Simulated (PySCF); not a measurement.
# C₃H₃F₃Ge: core binding energies at several levels of theory, part 2 of 4

PySCF 2.14.0. Atoms count from 0.

### Step 5. Core holes by ΔSCF: PBE0, X2C

The job: settings as JSON, then the geometry in Å.

```
{"job": {"kind": "xps", "xc": "PBE0"}, "charge": 0, "multiplicity": 1}
F     -1.701603    -1.427919     1.027810
C     -0.847312    -0.582392     0.479923
C     -1.068971     0.708309     0.146668
F     -2.178549     1.403956     0.288852
Ge     0.752927     0.907172    -0.454303
F      0.960880     1.048633    -2.179628
C      0.564368    -0.968140     0.149531
H      1.753499     1.895208     0.148001
H      0.655005    -1.717125    -0.652084
H      1.161766    -1.279643     1.020159
```

Level: delta-SCF UKS PBE0, pcX-2 on the ionised atom, pcseg-1 elsewhere, spin-free X2C.

The program printed:

```text
ground state, core basis on atom 0 (F), 157 functions
  cycle   1  E = -2509.10729445  |g| = 7.43e-01
  cycle   2  E = -2508.94366760  |g| = 1.26e+00
  cycle   3  E = -2509.20357239  |g| = 1.09e-01
  cycle   4  E = -2509.20563199  |g| = 4.78e-02
  cycle   5  E = -2509.20612723  |g| = 7.83e-03
  cycle   6  E = -2509.20613473  |g| = 3.99e-03
  cycle   7  E = -2509.20613761  |g| = 3.81e-04
  E(ground) = -2509.20979939 Eh
hole in F 1s of atom 0
  cycle   1  E = -2482.83771448  |g| = 2.60e+00
  cycle   2  E = -2482.53976523  |g| = 2.23e+00
  cycle   3  E = -2483.54717744  |g| = 6.41e-01
  cycle   4  E = -2483.64630364  |g| = 4.66e-01
  cycle   5  E = -2483.75058683  |g| = 6.03e-02
  cycle   6  E = -2483.75181446  |g| = 3.33e-02
  cycle   7  E = -2483.75229000  |g| = 5.53e-03
  cycle   8  E = -2483.75230083  |g| = 2.02e-03
  cycle   9  E = -2483.75230241  |g| = 6.68e-04
  cycle  10  E = -2483.75230302  |g| = 2.23e-04
  E(ion) = -2483.75594652 Eh   <S^2> = 0.7557   hole on atom = 1.000   binding energy = 692.635 eV
ground state, core basis on atom 1 (C), 157 functions
  cycle   1  E = -2509.16275844  |g| = 1.02e-01
  cycle   2  E = -2509.16125966  |g| = 1.28e-01
  cycle   3  E = -2509.16387130  |g| = 1.56e-02
  cycle   4  E = -2509.16390322  |g| = 7.10e-03
  cycle   5  E = -2509.16391172  |g| = 4.39e-04
  E(ground) = -2509.16707893 Eh
hole in C 1s of atom 1
  cycle   1  E = -2497.82509021  |g| = 1.52e+00
  cycle   2  E = -2496.71393781  |g| = 2.15e+00
  cycle   3  E = -2498.31618095  |g| = 4.36e-01
  cycle   4  E = -2498.36250260  |g| = 2.98e-01
  cycle   5  E = -2498.39346718  |g| = 6.49e-02
  cycle   6  E = -2498.39501495  |g| = 1.47e-02
  cycle   7  E = -2498.39514751  |g| = 6.90e-03
  cycle   8  E = -2498.39520667  |g| = 4.45e-03
  cycle   9  E = -2498.39523969  |g| = 2.36e-03
  cycle  10  E = -2498.39525843  |g| = 1.46e-03
  cycle  11  E = -2498.39526259  |g| = 6.03e-04
  cycle  12  E = -2498.39526324  |g| = 2.34e-04
  E(ion) = -2498.39838304 Eh   <S^2> = 0.7906   hole on atom = 1.000   binding energy = 293.031 eV
ground state, core basis on atom 2 (C), 157 functions
  cycle   1  E = -2509.16404162  |g| = 6.69e-02
  cycle   2  E = -2509.16356776  |g| = 5.67e-02
  cycle   3  E = -2509.16408346  |g| = 3.07e-02
  cycle   4  E = -2509.16431102  |g| = 7.33e-03
  cycle   5  E = -2509.16431770  |g| = 2.96e-04
  E(ground) = -2509.16744448 Eh
hole in C 1s of atom 2
  cycle   1  E = -2497.84493274  |g| = 1.52e+00
  cycle   2  E = -2496.88337418  |g| = 2.06e+00
  cycle   3  E = -2498.35470647  |g| = 4.12e-01
  cycle   4  E = -2498.40366053  |g| = 2.35e-01
  cycle   5  E = -2498.42281140  |g| = 6.14e-02
  cycle   6  E = -2498.42409379  |g| = 1.81e-02
  cycle   7  E = -2498.42426648  |g| = 4.86e-03
  cycle   8  E = -2498.42430158  |g| = 3.91e-03
  cycle   9  E = -2498.42431729  |g| = 1.66e-03
  cycle  10  E = -2498.42432820  |g| = 7.28e-04
  cycle  11  E = -2498.42432739  |g| = 2.64e-04
  E(ion) = -2498.42751075 Eh   <S^2> = 0.7814   hole on atom = 1.000   binding energy = 292.248 eV
ground state, core basis on atom 3 (F), 157 functions
  cycle   1  E = -2509.20599095  |g| = 1.14e-01
  cycle   2  E = -2509.20560914  |g| = 6.76e-02
  cycle   3  E = -2509.20593419  |g| = 5.17e-02
  cycle   4  E = -2509.20634508  |g| = 4.29e-03
  cycle   5  E = -2509.20635047  |g| = 9.47e-04
  cycle   6  E = -2509.20634825  |g| = 2.33e-04
  E(ground) = -2509.20987504 Eh
hole in F 1s of atom 3
  cycle   1  E = -2482.84196965  |g| = 2.60e+00
  cycle   2  E = -2482.56558164  |g| = 2.21e+00
  cycle   3  E = -2483.54002137  |g| = 6.46e-01
  cycle   4  E = -2483.64622869  |g| = 4.61e-01
  cycle   5  E = -2483.75318180  |g| = 4.41e-02
  cycle   6  E = -2483.75366735  |g| = 3.11e-02
  cycle   7  E = -2483.75405155  |g| = 6.33e-03
  cycle   8  E = -2483.75406713  |g| = 1.63e-03
  cycle   9  E = -2483.75406748  |g| = 7.09e-04
  cycle  10  E = -2483.75406782  |g| = 1.97e-04
  E(ion) = -2483.75752056 Eh   <S^2> = 0.7557   hole on atom = 1.000   binding energy = 692.594 eV
ground state, core basis on atom 5 (F), 157 functions
  cycle   1  E = -2509.20406062  |g| = 1.27e-01
  cycle   2  E = -2509.20309089  |g| = 1.07e-01
  cycle   3  E = -2509.20453394  |g| = 4.57e-02
  cycle   4  E = -2509.20484769  |g| = 8.88e-03
  cycle   5  E = -2509.20486595  |g| = 1.30e-03
  cycle   6  E = -2509.20486797  |g| = 3.97e-04
  E(ground) = -2509.20827455 Eh
hole in F 1s of atom 5
  cycle   1  E = -2482.90582402  |g| = 2.60e+00
  cycle   2  E = -2482.91445571  |g| = 2.06e+00
  cycle   3  E = -2483.77065240  |g| = 3.56e-01
  cycle   4  E = -2483.78740282  |g| = 2.69e-01
  cycle   5  E = -2483.82914121  |g| = 3.25e-02
  cycle   6  E = -2483.82944675  |g| = 2.31e-02
  cycle   7  E = -2483.82969743  |g| = 3.02e-03
  cycle   8  E = -2483.82970148  |g| = 1.04e-03
  cycle   9  E = -2483.82970264  |g| = 5.79e-04
  cycle  10  E = -2483.82970227  |g| = 1.31e-04
  E(ion) = -2483.83304227 Eh   <S^2> = 0.7555   hole on atom = 1.000   binding energy = 690.495 eV
ground state, core basis on atom 6 (C), 157 functions
  cycle   1  E = -2509.15620727  |g| = 9.17e-02
  cycle   2  E = -2509.15483827  |g| = 1.15e-01
  cycle   3  E = -2509.15701281  |g| = 1.86e-02
  cycle   4  E = -2509.15706796  |g| = 4.17e-03
  cycle   5  E = -2509.15707298  |g| = 9.79e-04
  cycle   6  E = -2509.15707196  |g| = 2.51e-04
  E(ground) = -2509.16028141 Eh
hole in C 1s of atom 6
  cycle   1  E = -2497.89860014  |g| = 1.52e+00
  cycle   2  E = -2497.34189975  |g| = 1.75e+00
  cycle   3  E = -2498.41192818  |g| = 3.65e-01
  cycle   4  E = -2498.44349945  |g| = 2.44e-01
  cycle   5  E = -2498.46760299  |g| = 4.09e-02
  cycle   6  E = -2498.46824065  |g| = 1.58e-02
  cycle   7  E = -2498.46834329  |g| = 3.78e-03
  cycle   8  E = -2498.46834992  |g| = 2.04e-03
  cycle   9  E = -2498.46835306  |g| = 8.12e-04
  cycle  10  E = -2498.46835427  |g| = 5.75e-04
  cycle  11  E = -2498.46835354  |g| = 1.39e-04
  E(ion) = -2498.47157702 Eh   <S^2> = 0.7644   hole on atom = 1.000   binding energy = 290.854 eV
```

It took 72 s on 1 thread of Arm Neoverse V1, shared host; peak memory 0.7 GiB.

The holes in one table. −ε is the ground-state orbital energy:

```csv
hole,stands for,environment,ΔSCF (eV),−ε (eV),⟨S²⟩
F1s on F0,F0,vinylic fluorine,692.63,675.7,0.756
C1s on C1,C1,fully substituted alkene carbon bonded to F,293.03,281.6,0.791
C1s on C2,C2,fully substituted alkene carbon bonded to F,292.25,281.0,0.781
F1s on F3,F3,vinylic fluorine,692.59,675.6,0.756
F1s on F5,F5,fluorine bonded to Ge,690.50,673.8,0.756
C1s on C6,C6,allylic sp3 CH2 bonded to Ge,290.85,279.4,0.764
```

### Step 6. Core-electron binding energies: PBE, X2C

Same as in step 5 but for these lines:

```diff
@@ -1,2 +1,2 @@
-{"job": {"kind": "xps", "xc": "PBE0"}, "charge": 0, "multiplicity": 1}
+{"job": {"kind": "xps", "xc": "PBE"}, "charge": 0, "multiplicity": 1}
 F     -1.701603    -1.427919     1.027810
```

Level: delta-SCF UKS PBE, pcX-2 on the ionised atom, pcseg-1 elsewhere, spin-free X2C.

The program printed:

```text
ground state, core basis on atom 0 (F), 157 functions
  cycle   1  E = -2509.05584858  |g| = 7.83e-01
  cycle   2  E = -2508.60962894  |g| = 1.79e+00
  cycle   3  E = -2509.15363364  |g| = 2.54e-01
  cycle   4  E = -2509.16661949  |g| = 9.10e-02
  cycle   5  E = -2509.16845104  |g| = 1.89e-02
  cycle   6  E = -2509.16848388  |g| = 1.37e-02
  cycle   7  E = -2509.16853066  |g| = 2.56e-03
  cycle   8  E = -2509.16853306  |g| = 1.16e-03
  cycle   9  E = -2509.16853514  |g| = 2.70e-04
  E(ground) = -2509.17355102 Eh
hole in F 1s of atom 0
  cycle   1  E = -2482.80753103  |g| = 2.62e+00
  cycle   2  E = -2481.09561165  |g| = 2.91e+00
  cycle   3  E = -2482.78590993  |g| = 1.28e+00
  cycle   4  E = -2483.47389857  |g| = 7.46e-01
  cycle   5  E = -2483.69618249  |g| = 2.48e-01
  cycle   6  E = -2483.72044020  |g| = 1.18e-01
  cycle   7  E = -2483.72612648  |g| = 2.93e-02
  cycle   8  E = -2483.72638894  |g| = 1.41e-02
  cycle   9  E = -2483.72646714  |g| = 3.48e-03
  cycle  10  E = -2483.72647033  |g| = 1.58e-03
  cycle  11  E = -2483.72647068  |g| = 3.78e-04
  E(ion) = -2483.73146297 Eh   <S^2> = 0.7546   hole on atom = 1.000   binding energy = 692.314 eV
ground state, core basis on atom 1 (C), 157 functions
  cycle   1  E = -2509.12479605  |g| = 1.13e-01
  cycle   2  E = -2509.12065116  |g| = 1.80e-01
  cycle   3  E = -2509.12591432  |g| = 2.96e-02
  cycle   4  E = -2509.12600870  |g| = 1.74e-02
  cycle   5  E = -2509.12606413  |g| = 1.38e-03
  cycle   6  E = -2509.12606802  |g| = 4.28e-04
  E(ground) = -2509.13042420 Eh
hole in C 1s of atom 1
  cycle   1  E = -2497.80954361  |g| = 1.53e+00
  cycle   2  E = -2492.54435868  |g| = 3.49e+00
  cycle   3  E = -2497.54406111  |g| = 1.44e+00
  cycle   4  E = -2498.26209369  |g| = 5.68e-01
  cycle   5  E = -2498.29923807  |g| = 4.60e-01
  cycle   6  E = -2498.36789227  |g| = 1.58e-01
  cycle   7  E = -2498.37837401  |g| = 4.39e-02
  cycle   8  E = -2498.37912043  |g| = 2.07e-02
  cycle   9  E = -2498.37929606  |g| = 3.84e-03
  cycle  10  E = -2498.37930040  |g| = 1.92e-03
  cycle  11  E = -2498.37930266  |g| = 9.67e-04
  cycle  12  E = -2498.37930300  |g| = 3.63e-04
  E(ion) = -2498.38359389 Eh   <S^2> = 0.7733   hole on atom = 1.000   binding energy = 292.436 eV
ground state, core basis on atom 2 (C), 157 functions
  cycle   1  E = -2509.12587083  |g| = 8.28e-02
  cycle   2  E = -2509.12397073  |g| = 9.78e-02
  cycle   3  E = -2509.12532268  |g| = 5.93e-02
  cycle   4  E = -2509.12611003  |g| = 2.81e-02
  cycle   5  E = -2509.12626476  |g| = 1.19e-03
  cycle   6  E = -2509.12626233  |g| = 7.37e-04
  cycle   7  E = -2509.12626406  |g| = 1.19e-04
  E(ground) = -2509.13058082 Eh
hole in C 1s of atom 2
  cycle   1  E = -2497.82724541  |g| = 1.54e+00
  cycle   2  E = -2492.94806192  |g| = 3.35e+00
  cycle   3  E = -2497.67071268  |g| = 1.38e+00
  cycle   4  E = -2498.29150504  |g| = 5.63e-01
  cycle   5  E = -2498.35450060  |g| = 3.79e-01
  cycle   6  E = -2498.39535263  |g| = 1.61e-01
  cycle   7  E = -2498.40596834  |g| = 3.48e-02
  cycle   8  E = -2498.40645857  |g| = 1.54e-02
  cycle   9  E = -2498.40656367  |g| = 3.44e-03
  cycle  10  E = -2498.40656607  |g| = 1.78e-03
  cycle  11  E = -2498.40656877  |g| = 4.46e-04
  E(ion) = -2498.41096963 Eh   <S^2> = 0.7704   hole on atom = 1.000   binding energy = 291.695 eV
ground state, core basis on atom 3 (F), 157 functions
  cycle   1  E = -2509.16823141  |g| = 1.43e-01
  cycle   2  E = -2509.16656591  |g| = 1.16e-01
  cycle   3  E = -2509.16728861  |g| = 9.63e-02
  cycle   4  E = -2509.16869645  |g| = 1.51e-02
  cycle   5  E = -2509.16875065  |g| = 3.30e-03
  cycle   6  E = -2509.16875046  |g| = 1.61e-03
  cycle   7  E = -2509.16875000  |g| = 2.33e-04
  E(ground) = -2509.17360874 Eh
hole in F 1s of atom 3
  cycle   1  E = -2482.81076533  |g| = 2.62e+00
  cycle   2  E = -2480.96298133  |g| = 2.91e+00
  cycle   3  E = -2482.64462147  |g| = 1.33e+00
  cycle   4  E = -2483.49164295  |g| = 7.06e-01
  cycle   5  E = -2483.70687633  |g| = 2.04e-01
  cycle   6  E = -2483.71975810  |g| = 1.34e-01
  cycle   7  E = -2483.72686257  |g| = 3.64e-02
  cycle   8  E = -2483.72737100  |g| = 1.13e-02
  cycle   9  E = -2483.72742338  |g| = 3.44e-03
  cycle  10  E = -2483.72742673  |g| = 1.25e-03
  cycle  11  E = -2483.72742704  |g| = 4.10e-04
  E(ion) = -2483.73217710 Eh   <S^2> = 0.7546   hole on atom = 1.000   binding energy = 692.297 eV
ground state, core basis on atom 5 (F), 157 functions
  cycle   1  E = -2509.16721124  |g| = 1.50e-01
  cycle   2  E = -2509.16454882  |g| = 1.46e-01
  cycle   3  E = -2509.16642459  |g| = 9.59e-02
  cycle   4  E = -2509.16779873  |g| = 2.66e-02
  cycle   5  E = -2509.16796967  |g| = 4.42e-03
  cycle   6  E = -2509.16797231  |g| = 1.72e-03
  cycle   7  E = -2509.16797390  |g| = 3.06e-04
  E(ground) = -2509.17262569 Eh
hole in F 1s of atom 5
  cycle   1  E = -2482.87454547  |g| = 2.62e+00
  cycle   2  E = -2481.96756395  |g| = 2.56e+00
  cycle   3  E = -2483.42337101  |g| = 8.16e-01
  cycle   4  E = -2483.57066454  |g| = 6.38e-01
  cycle   5  E = -2483.79515295  |g| = 1.26e-01
  cycle   6  E = -2483.79461933  |g| = 1.38e-01
  cycle   7  E = -2483.80339336  |g| = 2.29e-02
  cycle   8  E = -2483.80365816  |g| = 9.27e-03
  cycle   9  E = -2483.80370229  |g| = 2.67e-03
  cycle  10  E = -2483.80370753  |g| = 9.16e-04
  cycle  11  E = -2483.80370657  |g| = 2.97e-04
  E(ion) = -2483.80826914 Eh   <S^2> = 0.7545   hole on atom = 1.000   binding energy = 690.199 eV
ground state, core basis on atom 6 (C), 157 functions
  cycle   1  E = -2509.11916675  |g| = 9.54e-02
  cycle   2  E = -2509.11629982  |g| = 1.42e-01
  cycle   3  E = -2509.11956980  |g| = 4.05e-02
  cycle   4  E = -2509.11983015  |g| = 1.39e-02
  cycle   5  E = -2509.11987684  |g| = 3.33e-03
  cycle   6  E = -2509.11988200  |g| = 1.09e-03
  cycle   7  E = -2509.11987971  |g| = 2.14e-04
  E(ground) = -2509.12428363 Eh
hole in C 1s of atom 6
  cycle   1  E = -2497.87794834  |g| = 1.53e+00
  cycle   2  E = -2496.47898762  |g| = 2.28e+00
  cycle   3  E = -2498.28313002  |g| = 6.18e-01
  cycle   4  E = -2498.31594924  |g| = 5.53e-01
  cycle   5  E = -2498.44144088  |g| = 1.35e-01
  cycle   6  E = -2498.44780752  |g| = 6.48e-02
  cycle   7  E = -2498.44934607  |g| = 1.77e-02
  cycle   8  E = -2498.44946945  |g| = 6.68e-03
  cycle   9  E = -2498.44948878  |g| = 2.63e-03
  cycle  10  E = -2498.44949205  |g| = 5.52e-04
  cycle  11  E = -2498.44949241  |g| = 3.56e-04
  E(ion) = -2498.45391197 Eh   <S^2> = 0.7616   hole on atom = 1.000   binding energy = 290.356 eV
```

It took 30 s on 1 thread of Arm Neoverse V1, shared host; peak memory 0.54 GiB.

The holes in one table. −ε is the ground-state orbital energy:

```
     hole  stands for                                  environment  ΔSCF (eV)  −ε (eV)   ⟨S²⟩
F1s on F0          F0                             vinylic fluorine     692.31    661.7  0.755
C1s on C1          C1  fully substituted alkene carbon bonded to F     292.44    272.1  0.773
C1s on C2          C2  fully substituted alkene carbon bonded to F     291.70    271.6  0.770
F1s on F3          F3                             vinylic fluorine     692.30    661.6  0.755
F1s on F5          F5                        fluorine bonded to Ge     690.20    659.8  0.754
C1s on C6          C6                 allylic sp3 CH2 bonded to Ge     290.36    270.0  0.762
```

### Step 7. Core-electron binding energies: HF, X2C

Same as in step 6 but for these lines:

```diff
@@ -1,2 +1,2 @@
-{"job": {"kind": "xps", "xc": "PBE"}, "charge": 0, "multiplicity": 1}
+{"job": {"kind": "xps", "xc": "HF"}, "charge": 0, "multiplicity": 1}
 F     -1.701603    -1.427919     1.027810
```

Level: delta-SCF UKS HF, pcX-2 on the ionised atom, pcseg-1 elsewhere, spin-free X2C.

The program printed:

```text
ground state, core basis on atom 0 (F), 157 functions
  cycle   1  E = -2506.02474021  |g| = 8.35e-01
  cycle   2  E = -2506.13502019  |g| = 5.58e-01
  cycle   3  E = -2506.18915219  |g| = 7.73e-02
  cycle   4  E = -2506.19123871  |g| = 1.97e-02
  cycle   5  E = -2506.19139960  |g| = 5.16e-03
  cycle   6  E = -2506.19141359  |g| = 1.71e-03
  cycle   7  E = -2506.19141521  |g| = 5.39e-04
  cycle   8  E = -2506.19141535  |g| = 2.17e-04
  E(ground) = -2506.19141535 Eh
hole in F 1s of atom 0
  cycle   1  E = -2479.82853157  |g| = 2.56e+00
  cycle   2  E = -2480.48720658  |g| = 1.19e+00
  cycle   3  E = -2480.72910024  |g| = 9.88e-02
  cycle   4  E = -2480.73229168  |g| = 3.54e-02
  cycle   5  E = -2480.73288276  |g| = 1.27e-02
  cycle   6  E = -2480.73306702  |g| = 5.10e-03
  cycle   7  E = -2480.73309685  |g| = 1.98e-03
  cycle   8  E = -2480.73310479  |g| = 1.31e-03
  cycle   9  E = -2480.73311063  |g| = 1.20e-03
  cycle  10  E = -2480.73311563  |g| = 1.16e-03
  cycle  11  E = -2480.73312665  |g| = 1.11e-03
  cycle  12  E = -2480.73316102  |g| = 9.33e-04
  cycle  13  E = -2480.73321284  |g| = 5.90e-04
  cycle  14  E = -2480.73321914  |g| = 2.88e-04
  E(ion) = -2480.73321914 Eh   <S^2> = 0.7810   hole on atom = 1.000   binding energy = 692.753 eV
ground state, core basis on atom 1 (C), 157 functions
  cycle   1  E = -2506.14699515  |g| = 6.63e-02
  cycle   2  E = -2506.14750256  |g| = 3.94e-02
  cycle   3  E = -2506.14774477  |g| = 4.41e-03
  cycle   4  E = -2506.14775176  |g| = 1.11e-03
  cycle   5  E = -2506.14775228  |g| = 5.42e-04
  cycle   6  E = -2506.14775239  |g| = 9.10e-05
  E(ground) = -2506.14775239 Eh
hole in C 1s of atom 1
  cycle   1  E = -2494.77892268  |g| = 1.50e+00
  cycle   2  E = -2495.03042247  |g| = 9.91e-01
  cycle   3  E = -2495.34309123  |g| = 1.60e-01
  cycle   4  E = -2495.35522082  |g| = 4.92e-02
  cycle   5  E = -2495.35720024  |g| = 2.78e-02
  cycle   6  E = -2495.35894746  |g| = 2.01e-02
  cycle   7  E = -2495.36030888  |g| = 1.61e-02
  cycle   8  E = -2495.36172340  |g| = 1.32e-02
  cycle   9  E = -2495.36308302  |g| = 7.57e-03
  cycle  10  E = -2495.36356210  |g| = 3.17e-03
  cycle  11  E = -2495.36360168  |g| = 1.29e-03
  cycle  12  E = -2495.36360759  |g| = 6.38e-04
  cycle  13  E = -2495.36360817  |g| = 3.43e-04
  E(ion) = -2495.36360817 Eh   <S^2> = 1.0312   hole on atom = 1.000   binding energy = 293.452 eV
ground state, core basis on atom 2 (C), 157 functions
  cycle   1  E = -2506.14866580  |g| = 4.00e-02
  cycle   2  E = -2506.14893624  |g| = 1.30e-02
  cycle   3  E = -2506.14897110  |g| = 5.96e-03
  cycle   4  E = -2506.14897976  |g| = 7.30e-04
  cycle   5  E = -2506.14898007  |g| = 2.65e-04
  E(ground) = -2506.14898007 Eh
hole in C 1s of atom 2
  cycle   1  E = -2494.80829400  |g| = 1.50e+00
  cycle   2  E = -2495.07703983  |g| = 9.74e-01
  cycle   3  E = -2495.38020707  |g| = 1.54e-01
  cycle   4  E = -2495.39047593  |g| = 4.59e-02
  cycle   5  E = -2495.39196091  |g| = 2.39e-02
  cycle   6  E = -2495.39316759  |g| = 1.68e-02
  cycle   7  E = -2495.39403512  |g| = 1.21e-02
  cycle   8  E = -2495.39478523  |g| = 8.30e-03
  cycle   9  E = -2495.39521943  |g| = 4.19e-03
  cycle  10  E = -2495.39532344  |g| = 2.13e-03
  cycle  11  E = -2495.39534596  |g| = 9.88e-04
  cycle  12  E = -2495.39534917  |g| = 4.62e-04
  E(ion) = -2495.39534917 Eh   <S^2> = 0.9069   hole on atom = 1.000   binding energy = 292.621 eV
ground state, core basis on atom 3 (F), 157 functions
  cycle   1  E = -2506.19132307  |g| = 4.37e-02
  cycle   2  E = -2506.19149946  |g| = 1.29e-02
  cycle   3  E = -2506.19152687  |g| = 6.40e-03
  cycle   4  E = -2506.19153389  |g| = 1.01e-03
  cycle   5  E = -2506.19153441  |g| = 3.68e-04
  E(ground) = -2506.19153441 Eh
hole in F 1s of atom 3
  cycle   1  E = -2479.83597850  |g| = 2.56e+00
  cycle   2  E = -2480.49825911  |g| = 1.18e+00
  cycle   3  E = -2480.73438633  |g| = 9.61e-02
  cycle   4  E = -2480.73720042  |g| = 3.24e-02
  cycle   5  E = -2480.73769384  |g| = 1.23e-02
  cycle   6  E = -2480.73783459  |g| = 4.46e-03
  cycle   7  E = -2480.73785558  |g| = 1.62e-03
  cycle   8  E = -2480.73786042  |g| = 9.91e-04
  cycle   9  E = -2480.73786362  |g| = 8.08e-04
  cycle  10  E = -2480.73786631  |g| = 7.10e-04
  cycle  11  E = -2480.73787058  |g| = 5.48e-04
  cycle  12  E = -2480.73787512  |g| = 3.05e-04
  E(ion) = -2480.73787512 Eh   <S^2> = 0.7631   hole on atom = 1.000   binding energy = 692.629 eV
ground state, core basis on atom 5 (F), 157 functions
  cycle   1  E = -2506.18804789  |g| = 6.44e-02
  cycle   2  E = -2506.18839083  |g| = 3.44e-02
  cycle   3  E = -2506.18856372  |g| = 4.39e-03
  cycle   4  E = -2506.18856707  |g| = 6.64e-04
  cycle   5  E = -2506.18856719  |g| = 2.55e-04
  E(ground) = -2506.18856719 Eh
hole in F 1s of atom 5
  cycle   1  E = -2479.89821902  |g| = 2.56e+00
  cycle   2  E = -2480.57549268  |g| = 1.19e+00
  cycle   3  E = -2480.80526077  |g| = 7.69e-02
  cycle   4  E = -2480.80688793  |g| = 1.86e-02
  cycle   5  E = -2480.80709765  |g| = 9.09e-03
  cycle   6  E = -2480.80715274  |g| = 3.51e-03
  cycle   7  E = -2480.80716120  |g| = 9.61e-04
  cycle   8  E = -2480.80716222  |g| = 4.66e-04
  E(ion) = -2480.80716222 Eh   <S^2> = 0.7613   hole on atom = 1.000   binding energy = 690.663 eV
ground state, core basis on atom 6 (C), 157 functions
  cycle   1  E = -2506.13902370  |g| = 6.48e-02
  cycle   2  E = -2506.13945645  |g| = 4.07e-02
  cycle   3  E = -2506.13971385  |g| = 3.71e-03
  cycle   4  E = -2506.13971791  |g| = 6.09e-04
  cycle   5  E = -2506.13971810  |g| = 3.02e-04
  E(ground) = -2506.13971810 Eh
hole in C 1s of atom 6
  cycle   1  E = -2494.86551076  |g| = 1.50e+00
  cycle   2  E = -2495.19724792  |g| = 8.29e-01
  cycle   3  E = -2495.42681344  |g| = 1.20e-01
  cycle   4  E = -2495.43284890  |g| = 3.31e-02
  cycle   5  E = -2495.43353567  |g| = 1.68e-02
  cycle   6  E = -2495.43401326  |g| = 9.43e-03
  cycle   7  E = -2495.43423396  |g| = 4.29e-03
  cycle   8  E = -2495.43428013  |g| = 2.22e-03
  cycle   9  E = -2495.43429514  |g| = 1.81e-03
  cycle  10  E = -2495.43430538  |g| = 1.71e-03
  cycle  11  E = -2495.43432279  |g| = 1.65e-03
  cycle  12  E = -2495.43438210  |g| = 1.46e-03
  cycle  13  E = -2495.43449870  |g| = 8.89e-04
  cycle  14  E = -2495.43451386  |g| = 4.76e-04
  E(ion) = -2495.43451386 Eh   <S^2> = 0.8246   hole on atom = 1.000   binding energy = 291.303 eV
```

Wall time 56 s (1 thread of Arm Neoverse V1, shared host); peak memory 0.62 GiB.

The holes in one table. −ε is the ground-state orbital energy:

```csv
hole,stands for,environment,ΔSCF (eV),−ε (eV),⟨S²⟩
F1s on F0,F0,vinylic fluorine,692.75,717.4,0.781
C1s on C1,C1,fully substituted alkene carbon bonded to F,293.45 (doubtful),309.4,1.031
C1s on C2,C2,fully substituted alkene carbon bonded to F,292.62 (doubtful),308.6,0.907
F1s on F3,F3,vinylic fluorine,692.63,717.2,0.763
F1s on F5,F5,fluorine bonded to Ge,690.66,715.4,0.761
C1s on C6,C6,allylic sp3 CH2 bonded to Ge,291.30,306.8,0.825
```

Doubtful: the ion did not converge, its hole moved, or its ⟨S²⟩ is well above 0.75.

(Continued in part 3 of 4.)
